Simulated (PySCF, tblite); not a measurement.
# C5H9GeNSe: geometry, infrared bands and NMR shifts

What infrared bands and NMR shifts should C5H9GeNSe (`C=CCC[Se][GeH2][C]#N`) show?

The runs use tblite 0.8.0 and PySCF 2.14.0, with density-fitted response routines of our own; the level of theory stands in each step. All values are computed, except where a source is named. Atoms count from 0, in the outputs and in this text.

## (1) The starting structure

17 atoms, charge 0, multiplicity 1; geometry from: force field or distance geometry start.

Bonds of the start (Å): C0–C1 1.34, C1–C2 1.52, C2–C3 1.53, C3–Se4 1.94, Se4–Ge5 2.34, Ge5–C6 1.90, C6–N7 1.16, C0–H8 1.09, C0–H9 1.08, C1–H10 1.08, C2–H11 1.13, C2–H12 1.09, C3–H13 1.12, C3–H14 1.08, Ge5–H15 1.53, Ge5–H16 1.56.

## (2) Geometry optimisation with GFN2-xTB

What the job is given:

```
{"job": {"kind": "relax", "xc": "GFN2-xTB", "basis": "xTB"}, "charge": 0, "multiplicity": 1}
C     -2.708100    -1.697800    -0.002500
C     -2.594100    -0.367700    -0.097000
C     -1.288700     0.185900     0.446500
C     -0.542200     0.931800    -0.658300
Se     1.089700     1.596800     0.152400
Ge     2.918800     0.177600    -0.174500
C      4.343400     0.813400     0.914300
N      5.213100     1.215100     1.572800
H     -1.860800    -2.225700     0.446800
H     -3.602000    -2.207700    -0.345100
H     -3.363300     0.263800    -0.511700
H     -1.526800     0.870600     1.308800
H     -0.688500    -0.631700     0.847700
H     -1.132300     1.835400    -0.944500
H     -0.395000     0.312400    -1.534600
H      2.669600    -1.284500     0.203400
H      3.460200     0.224300    -1.634400
```

Command:

```
$ OMP_NUM_THREADS=1 python probes_run.py task.json out
```

One launch serves the whole session: the jobs run in the order shown.

The program printed:

```text
step      E/eV     max force
  0    -632.17562    2.344
  1    -632.14311    7.214
  2    -632.32375    1.375
  3    -632.35347    1.404
  4    -632.38585    0.520
  5    -632.41553    0.555
  6    -632.43800    0.691
  7    -632.46893    0.472
  8    -632.48341    0.291
  9    -632.49311    0.262
 10    -632.50199    0.291
 11    -632.51259    0.331
 12    -632.52223    0.223
 13    -632.52918    0.208
 14    -632.53414    0.192
 15    -632.53927    0.184
 16    -632.54404    0.154
 17    -632.54769    0.132
 18    -632.55099    0.122
 19    -632.55485    0.192
 20    -632.55957    0.195
 21    -632.56463    0.183
 22    -632.56910    0.172
 23    -632.57274    0.148
 24    -632.57586    0.137
 25    -632.57867    0.127
 26    -632.58136    0.140
 27    -632.58419    0.133
 28    -632.58713    0.165
 29    -632.58998    0.142
 30    -632.59249    0.112
 31    -632.59446    0.101
 32    -632.59585    0.101
 33    -632.59678    0.074
 34    -632.59743    0.063
 35    -632.59793    0.056
 36    -632.59840    0.071
 37    -632.59882    0.061
 38    -632.59916    0.054
 39    -632.59944    0.051
 40    -632.59974    0.045
 41    -632.60011    0.063
 42    -632.60059    0.060
 43    -632.60115    0.078
 44    -632.60167    0.054
 45    -632.60207    0.048
 46    -632.60242    0.048
 47    -632.60285    0.083
 48    -632.60342    0.099
 49    -632.60406    0.077
 50    -632.60464    0.049
 51    -632.60509    0.048
 52    -632.60545    0.062
 53    -632.60573    0.047
 54    -632.60591    0.027
 55    -632.60602    0.027
 56    -632.60614    0.030
 57    -632.60629    0.035
 58    -632.60644    0.030
 59    -632.60658    0.028
 60    -632.60671    0.030
 61    -632.60685    0.044
 62    -632.60704    0.051
 63    -632.60726    0.045
 64    -632.60751    0.034
 65    -632.60782    0.049
 66    -632.60830    0.076
 67    -632.60903    0.091
 68    -632.60990    0.105
 69    -632.61062    0.091
 70    -632.61109    0.062
 71    -632.61141    0.051
 72    -632.61171    0.061
 73    -632.61209    0.077
 74    -632.61253    0.077
 75    -632.61295    0.059
 76    -632.61330    0.056
 77    -632.61360    0.042
 78    -632.61392    0.059
 79    -632.61423    0.056
 80    -632.61447    0.051
 81    -632.61460    0.029
 82    -632.61469    0.028
 83    -632.61478    0.034
 84    -632.61488    0.028
 85    -632.61495    0.018
 86    -632.61499    0.013
 87    -632.61501    0.016
 88    -632.61505    0.018
 89    -632.61509    0.020
 90    -632.61515    0.017
 91    -632.61520    0.020
 92    -632.61523    0.020
 93    -632.61526    0.018
 94    -632.61530    0.019
 95    -632.61536    0.019
 96    -632.61542    0.018
 97    -632.61547    0.019
 98    -632.61551    0.018
 99    -632.61556    0.016
100    -632.61560    0.017
101    -632.61563    0.011
102    -632.61565    0.009
```

Step by step: (not every step is listed) (the energy doesn't fall at every step)

```csv
step,energy from step 0 (eV),largest force (eV/Å)
0,0.0000,2.3442
1,0.0325,7.2145
2,-0.1481,1.3749
3,-0.1779,1.4039
4,-0.2102,0.5204
5,-0.2399,0.5549
6,-0.2624,0.6909
7,-0.2933,0.4718
8,-0.3078,0.2912
16,-0.3684,0.1539
24,-0.4002,0.1369
32,-0.4202,0.1011
40,-0.4241,0.0451
48,-0.4278,0.0990
56,-0.4305,0.0297
64,-0.4319,0.0341
72,-0.4361,0.0612
80,-0.4389,0.0513
88,-0.4394,0.0182
96,-0.4398,0.0184
97,-0.4398,0.0186
98,-0.4399,0.0179
99,-0.4399,0.0158
100,-0.4400,0.0175
101,-0.4400,0.0110
102,-0.4400,0.0088
```

Close pairs (by a distance rule), those that changed most:

```csv
bond,before (Å),after (Å),change (Å)
C3–Se4,1.940,1.987,+0.048
Ge5–H16,1.558,1.514,-0.043
C2–H11,1.127,1.094,-0.032
C3–H13,1.117,1.091,-0.025
C1–C2,1.519,1.496,-0.022
C0–C1,1.338,1.319,-0.019
C6–N7,1.162,1.144,-0.018
C0–H8,1.095,1.078,-0.017
```

The final coordinates are the input of the step that follows.

## (3) Harmonic vibrations with GFN2-xTB

What the job is given:

```
{"job": {"kind": "ir", "xc": "GFN2-xTB", "basis": "xTB"}, "charge": 0, "multiplicity": 1}
C     -2.526859    -1.773408    -0.056357
C     -2.363344    -0.464345    -0.045636
C     -1.139742     0.227884     0.467135
C     -0.503342     1.063535    -0.633630
Se     1.111632     2.036940    -0.005929
Ge     2.587788     0.246966    -0.131520
C      4.172165     0.677235     0.857041
N      5.111329     0.932923     1.458795
H     -1.771272    -2.443540     0.320821
H     -3.425638    -2.232722    -0.429993
H     -3.136358     0.188600    -0.429487
H     -1.412261     0.885450     1.298336
H     -0.425511    -0.512900     0.838327
H     -1.186665     1.840707    -0.979469
H     -0.212400     0.446883    -1.485989
H      2.064052    -1.032929     0.485033
H      3.049427    -0.075248    -1.537387
```

The program printed:

```text
mode    cm-1     km/mol
  1     -15.9      2.10
  2      35.5      0.96
  3      50.1      0.36
  4      72.2      3.74
  5      86.3      0.12
  6     142.3      1.78
  7     181.6      0.69
  8     239.4     10.17
  9     257.2      8.99
 10     264.5      0.60
 11     318.6      2.38
 12     403.5     40.17
 13     430.4      2.19
 14     471.9     25.82
 15     562.2      3.80
 16     595.9     18.80
 17     647.5    428.13
 18     659.6     17.32
 19     750.4      4.92
 20     808.1    291.93
 21     899.2     11.76
 22     921.0      3.32
 23     955.1      0.63
 24    1021.3     16.31
 25    1055.3      2.42
 26    1060.0      9.17
 27    1164.6      0.54
 28    1192.8     26.59
 29    1242.8      3.33
 30    1278.1      2.95
 31    1311.3     16.42
 32    1414.3      2.80
 33    1434.9      0.92
 34    1464.0      1.20
 35    1717.6      9.99
 36    1855.4    219.88
 37    1910.1    456.21
 38    2335.8     52.31
 39    2943.5      7.64
 40    2954.9     21.36
 41    2956.8     29.11
 42    2971.7     20.53
 43    3058.3     32.04
 44    3098.7     21.99
 45    3130.0     48.51
```

Which atoms move in the most intense modes:

```csv
cm⁻¹,km/mol,atoms
404,40.2,"H16 39 %, H15 38 %, C6 13 %"
648,428.1,"H15 49 %, H16 41 %"
808,291.9,"H15 49 %, H16 49 %"
1855,219.9,"H15 50 %, H16 49 %"
1910,456.2,"H16 49 %, H15 49 %"
2336,52.3,"C6 56 %, N7 43 %"
3058,32.0,H10 91 %
3130,48.5,"H9 73 %, H8 16 %"
```

## (4) Nuclear shieldings: PBE0/pcSseg-1

Same as in step 3 but for these lines:

```diff
@@ -1,2 +1,2 @@
-{"job": {"kind": "ir", "xc": "GFN2-xTB", "basis": "xTB"}, "charge": 0, "multiplicity": 1}
+{"job": {"kind": "nmr", "xc": "PBE0", "basis": "pcSseg-1"}, "charge": 0, "multiplicity": 1}
 C     -2.526859    -1.773408    -0.056357
```

Level: GIAO PBE0/pcSseg-1 NMR shielding, non-relativistic, gas phase.

The program printed:

```text
coarse grid: 68016 points
cycle   1  E = -4727.7650493060  dE = -8.605e-01  |g| = 1.175e+00  |ddm| = 4.022e+00
cycle   2  E = -4727.5982667770  dE =  1.668e-01  |g| = 1.338e+00  |ddm| = 1.334e+00
cycle   3  E = -4727.8153717323  dE = -2.171e-01  |g| = 5.500e-01  |ddm| = 1.062e+00
cycle   4  E = -4727.8776194357  dE = -6.225e-02  |g| = 1.285e-01  |ddm| = 3.303e-01
cycle   5  E = -4727.8802226741  dE = -2.603e-03  |g| = 2.423e-02  |ddm| = 8.214e-02
cycle   6  E = -4727.8802976120  dE = -7.494e-05  |g| = 5.302e-03  |ddm| = 1.996e-02
cycle   7  E = -4727.8803023635  dE = -4.752e-06  |g| = 1.837e-03  |ddm| = 7.215e-03
final grid: 141496 points
cycle   8  E = -4727.8803266303  dE =  8.929e-07  |g| = 2.689e-03  |ddm| = 5.089e-03
cycle   9  E = -4727.8803235067  dE =  3.124e-06  |g| = 4.484e-03  |ddm| = 6.523e-03
cycle  10  E = -4727.8803283971  dE = -4.890e-06  |g| = 8.678e-04  |ddm| = 3.810e-03
cycle  11  E = -4727.8803285641  dE = -1.670e-07  |g| = 1.035e-04  |ddm| = 5.894e-04
cycle  12  E = -4727.8803285666  dE = -2.486e-09  |g| = 3.274e-05  |ddm| = 1.233e-04
cycle  13  E = -4727.8803285668  dE = -1.946e-10  |g| = 4.501e-06  |ddm| = 2.488e-05
converged SCF energy = -4727.8803285668

GIAO shielding tensors (ppm)
atom      isotropic    diamagn.    paramagn.     s11        s22        s33       span
  0 C       63.370     253.604    -190.234    -48.486     80.581    158.016    206.502
  1 C       42.098     256.573    -214.475    -78.954     50.555    154.694    233.649
  2 C      143.054     248.119    -105.065    118.791    138.310    172.062     53.271
  3 C      156.076     250.342     -94.265    132.950    158.702    176.577     43.627
  4 Se    1918.570    2999.319   -1080.749   1566.373   1714.549   2474.787    908.414
  5 Ge    1495.732    2755.070   -1259.338   1377.439   1474.494   1635.263    257.824
  6 C       66.974     262.201    -195.227    -48.037    -43.545    292.505    340.542
  7 N      -99.449     336.352    -435.801   -304.476   -295.909    302.038    606.514
  8 H       26.236      31.969      -5.734     22.807     25.287     30.613      7.806
  9 H       26.364      27.326      -0.962     23.587     25.133     30.372      6.785
 10 H       25.742      29.919      -4.177     22.978     24.868     29.379      6.401
 11 H       29.037      31.166      -2.129     24.295     29.624     33.191      8.897
 12 H       29.367      33.536      -4.170     23.808     30.642     33.650      9.842
 13 H       29.271      31.368      -2.097     22.125     28.464     37.226     15.101
 14 H       29.478      32.618      -3.140     23.207     29.176     36.053     12.846
 15 H       26.545      28.944      -2.399     18.891     22.997     37.748     18.857
 16 H       26.502      27.105      -0.604     19.203     21.429     38.873     19.669
```

Run time: 85 s. Hardware: 1 thread of Arm Neoverse V1, shared host; peak memory 1.1 GiB.

The references, computed at this level on geometries of the same kind, shield at (ppm): 1H TMS 31.72, 13C TMS 186.9, 15N NH3 267.7, 77Se Me2Se 1758, 73Ge GeMe4 1331. Their shielding less the atom's gives the shift. The references are single molecules in the gas phase, so shifts against H2O, NH3, PH3, H3PO4 or CFCl3 are not on the usual liquid scales and can be off by tens of ppm. Atoms listed in one row are averaged.

```csv
atoms,environment,σ (ppm),δ (ppm)
C1,alkene CH,42.1,144.8
C0,terminal =CH2 carbon,63.4,123.6
C6,nitrile carbon,67.0,120.0
C2,allylic sp3 CH2,143.1,43.9
C3,sp3 CH2 bonded to Se,156.1,30.8
H10,hydrogen on an alkene CH,25.74,5.97
H8,hydrogen on a terminal =CH2 carbon,26.24,5.48
H9,hydrogen on a terminal =CH2 carbon,26.36,5.35
"H15, H16","hydrogen on a germanium bonded to C, Se",26.52,5.19
"H11, H12",hydrogen on an allylic sp3 CH2,29.20,2.52
"H13, H14",hydrogen on an sp3 CH2 bonded to Se,29.38,2.34
Se4,"selenium bonded to C, Ge",1919,-160
Ge5,"germanium bonded to C, Se, 2 H",1496,-165
N7,nitrile nitrogen,-99.4,367.2
```

Charges from the same density, by scheme (e):

```csv
atoms,Mulliken,IAO,Hirshfeld,ESP fit
C0,-0.14,-0.32,-0.10,-0.51
C1,-0.24,-0.13,-0.04,-0.18
C2,-0.16,-0.26,-0.08,0.44
C3,-0.32,-0.34,-0.07,-0.38
Se4,-0.25,-0.06,-0.02,-0.09
Ge5,0.50,0.53,0.34,-0.12
C6,-0.18,-0.13,-0.04,0.38
N7,-0.22,-0.19,-0.20,-0.44
```

Mayer bond orders: C0–C1 1.99, C1–C2 1.03, C2–C3 0.97, C3–Se4 1.02, Se4–Ge5 1.02, Ge5–C6 0.79, C6–N7 2.96.

The fields below are evaluated on a grid from the run's orbitals.

Frontier orbitals at PBE0/pcSseg-1, with the share of their density that lies nearest to each atom:

```csv
orbital,energy (eV),lies on
HOMO,-7.11,Se4 79 %
LUMO,-0.98,"Se4 30 %; Ge5 20 %; H15, H16 about 10 % each"
```

ELF in a plane through or near 7 of the atoms.

Values, 10 rows by 14 columns:
```
0.00 0.00 0.00 0.00 0.00 0.00 0.00 0.00 0.00 0.00 0.00 0.00 0.00 0.00
0.00 0.00 0.00 0.00 0.01 0.34 0.12 0.00 0.00 0.00 0.00 0.00 0.00 0.00
0.00 0.00 0.00 0.00 0.25 0.89 0.62 0.55 0.67 0.00 0.00 0.00 0.00 0.00
0.00 0.00 0.00 0.00 0.16 0.29 0.22 0.66 0.13 0.77 0.76 0.00 0.00 0.00
0.00 0.02 0.30 0.54 0.23 0.78 0.50 0.88 0.62 0.96 0.83 0.00 0.00 0.00
0.00 0.31 0.67 0.23 0.40 0.18 0.06 0.81 0.64 0.59 0.13 0.01 0.00 0.00
0.00 0.15 0.54 0.67 0.28 0.99 0.84 0.72 0.10 0.24 0.93 0.42 0.00 0.00
0.00 0.00 0.06 0.09 0.02 0.99 0.87 0.00 0.96 0.97 0.19 0.02 0.00 0.00
0.00 0.00 0.00 0.00 0.00 0.01 0.00 0.00 0.05 0.17 0.00 0.00 0.00 0.00
0.00 0.00 0.00 0.00 0.00 0.00 0.00 0.00 0.00 0.00 0.00 0.00 0.00 0.00
```
The map spans 15.8 Å across and 9.7 Å up, centred on the molecule. Atoms in the plane (x, y in Å): C0 (2.9, -1.1), C1 (2.4, 0.1), Se4 (-1.6, 1.7), C6 (-4.3, -0.4), H8 (2.3, -2.0), H10 (3.0, 0.9), H15 (-1.8, -1.5).

log10 of the density (e/Å³) in the same plane.

Values, 10 rows by 14 columns:
```
-4.0 -4.0 -4.0 -4.0 -3.4 -3.1 -3.8 -4.0 -4.0 -4.0 -4.0 -4.0 -4.0 -4.0
-4.0 -4.0 -4.0 -4.0 -2.8 -2.0 -2.1 -2.8 -3.1 -4.0 -4.0 -4.0 -4.0 -4.0
-4.0 -4.0 -4.0 -3.6 -1.8 -0.6 -0.7 -1.1 -1.6 -2.9 -3.4 -4.0 -4.0 -4.0
-4.0 -4.0 -3.0 -2.5 -1.4  0.6  0.4 -0.1 -1.1 -1.1 -1.7 -3.7 -4.0 -4.0
-4.0 -2.6 -1.4 -1.0 -0.9 -0.2 -0.4  0.1 -0.1  0.2 -1.0 -3.2 -4.0 -4.0
-4.0 -1.8 -0.3  0.5 -0.1  0.1 -1.3 -0.3 -0.2  0.4 -1.0 -2.5 -4.0 -4.0
-4.0 -2.1 -0.8 -0.5 -0.8 -0.1 -1.1 -1.3 -1.1  0.4 -0.3 -1.9 -4.0 -4.0
-4.0 -3.4 -2.3 -2.0 -2.0 -1.1 -1.7 -2.7 -1.1 -0.4 -1.4 -2.6 -4.0 -4.0
-4.0 -4.0 -4.0 -3.9 -3.3 -2.8 -3.2 -3.8 -2.6 -2.2 -3.0 -4.0 -4.0 -4.0
-4.0 -4.0 -4.0 -4.0 -4.0 -4.0 -4.0 -4.0 -4.0 -4.0 -4.0 -4.0 -4.0 -4.0
```
The map spans 15.8 Å across and 9.7 Å up, centred on the molecule. Atoms in the plane (x, y in Å): C0 (2.9, -1.1), C1 (2.4, 0.1), Se4 (-1.6, 1.7), C6 (-4.3, -0.4), H8 (2.3, -2.0), H10 (3.0, 0.9), H15 (-1.8, -1.5).

On the surface of density 0.002 e/bohr³ the electrostatic potential runs from -1.73 V near N7 to 1.61 V near H14.

## (5) What came out

```
                                                              quantity                                   value
                             strongest single infrared mode (GFN2-xTB)                   1910 cm⁻¹, 456 km/mol
                                          zero-point energy (GFN2-xTB)                           74.8 kcal/mol
                                13C shifts against TMS (PBE0/pcSseg-1)     144.8, 123.6, 120.0, 43.9, 30.8 ppm
1H shifts against TMS (PBE0/pcSseg-1, means over atoms taken as alike)  5.97, 5.48, 5.35, 5.19, 2.52, 2.34 ppm
                             77Se shifts against Me2Se (PBE0/pcSseg-1)                                -160 ppm
                             73Ge shifts against GeMe4 (PBE0/pcSseg-1)                                -165 ppm
                                15N shifts against NH3 (PBE0/pcSseg-1)                               367.2 ppm
                                 surface potential, least and greatest                      -1.73 V and 1.61 V
```

In words: Relaxing lowered the energy by 0.440 eV in 102 steps; the close pair that moved most is C3–Se4, from 1.940 to 1.987 Å. The lowest mode is slightly imaginary (16i cm⁻¹), a soft motion within the noise of the Hessian, so the minimum is not strictly shown. The strongest single mode, at 1910 cm⁻¹, moves mainly H16 and H15. GFN2-xTB is a fitted tight-binding method: band positions and strengths are rough. Its intensities can rank the bands wrongly. The most deshielded carbon is C1 (alkene CH), at 144.8 ppm: an sp2 carbon of a C=C bond. The most deshielded hydrogen is H10 (hydrogen on an alkene CH), at 5.97 ppm: attached to an sp2 carbon and in the plane of the double bond. At PBE0/pcSseg-1: The largest span, 908 ppm, is at Se4, where the paramagnetic term is -1081 ppm. By nearest atom (PBE0/pcSseg-1), the HOMO sits on Se4 79 % and the LUMO on Se4 30 %; Ge5 20 %. Spin-orbit coupling is left out, which matters for shieldings and couplings at and beside the heavy atoms.
